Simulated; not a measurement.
# Hf4N: a trial structure relaxed

The task: take a trial cell of Hf4N to zero force and stress.

Program: an electronic-structure code. Level of theory: DFT PBE, scalar-relativistic, plane waves, PAW. These are calculated values, not measurements.

## Step 1: The structure to begin with

Symmetry: F-43m, No. 216, cubic system. Conventional cell: a = 7.121 Å, b = 7.121 Å, c = 7.121 Å, α = 90.00°, β = 90.00°, γ = 90.00°. Hf (site symmetry 3m) is surrounded by 1 N at 1.73 Å. N (site symmetry -43m) is surrounded by 4 Hf at 1.73 Å.

Structure file:

```cif
data_structure
_symmetry_space_group_name_H-M 'P 1'
_symmetry_Int_Tables_number 1
_cell_length_a 5.0352
_cell_length_b 5.0352
_cell_length_c 5.0352
_cell_angle_alpha 60.000
_cell_angle_beta 60.000
_cell_angle_gamma 60.000
_cell_volume 90.27
loop_
_atom_site_label
_atom_site_type_symbol
_atom_site_fract_x
_atom_site_fract_y
_atom_site_fract_z
_atom_site_occupancy
Hf1 Hf 0.11007 0.11007 0.11007 1
Hf2 Hf 0.11007 0.11007 0.66980 1
Hf3 Hf 0.11007 0.66980 0.11007 1
Hf4 Hf 0.66980 0.11007 0.11007 1
N1 N 0.25000 0.25000 0.25000 1
```

Recipe of the guess: random cell by space group and Wyckoff sites (F-43m, No. 216). Lengths come from tabulated atomic sizes and are only a guess.

## Step 2: The guess as it stands, on a coarse mesh

input.yaml reads:

```yaml
crystal:
  lattice:
    - [0.0, 3.56042797, 3.56042797]
    - [3.56042797, 0.0, 3.56042797]
    - [3.56042797, 3.56042797, 0.0]
  atoms:
    - { symbol: Hf, position: [0.11006823, 0.11006823, 0.11006823] }
    - { symbol: Hf, position: [0.11006823, 0.11006823, 0.6697953] }
    - { symbol: Hf, position: [0.11006823, 0.6697953, 0.11006823] }
    - { symbol: Hf, position: [0.6697953, 0.11006823, 0.11006823] }
    - { symbol: "N", position: [0.25, 0.25, 0.25] }
basis:
  ecutwfc: 420
kpoints:
  mp_grid: { grid: [4, 4, 4] }
hamiltonian:
  xc: pbe
scf:
  occupations: { method: gaussian, width: 0.1 }
  lower_state_search: "off"
output:
  forces: true
  stress: true
  eigenvalues: true
```

Run with:

```sh
dft run input.yaml --threads 1 --pin off --max-ram 2560MiB --backend cpu --events-out ev --progress --plain --runs-dir out
```

Output, shortened:

```text
[...]
SCF converged after 9 iterations
Free energy (F): -63243.856599 eV
[...]
E sigma→0 (E₀):  -63243.849061 eV
Entropy (-TS):   -0.015075 eV (-3.015 meV/atom)
Fermi energy:    19.433093 eV
[...]
--- Forces (eV/Å), atoms counted from 1 ---
  atom   1  Hf     1.76484237     1.76484237     1.76484237
  atom   2  Hf    -1.76484237    -1.76484237     1.76484237
  atom   3  Hf    -1.76484237     1.76484237    -1.76484237
  atom   4  Hf     1.76484237    -1.76484237    -1.76484237
  atom   5  N     -0.00000000     0.00000000     0.00000000
[...]
--- Stress (GPa, compression-positive) ---
      108.778533       0.000000       0.000000
        0.000000     108.778533      -0.000000
        0.000000      -0.000000     108.778533
  P = ⅓ Tr σ = 108.7785 GPa (1087.785 kbar)
--- Band table (eV; the first three rows and the last of 8) ---
[...]
```

Run time: 3.8 s. Hardware: 1 thread of Intel Xeon Platinum 8488C (Sapphire Rapids), shared host; peak memory 0.39 GiB.

Read-out: pressure 108.8 GPa, largest force 3.06 eV/Å, gap on this mesh none (metal). A guess like this is first relaxed loosely on the coarse mesh.

[end of part 1 of 4]
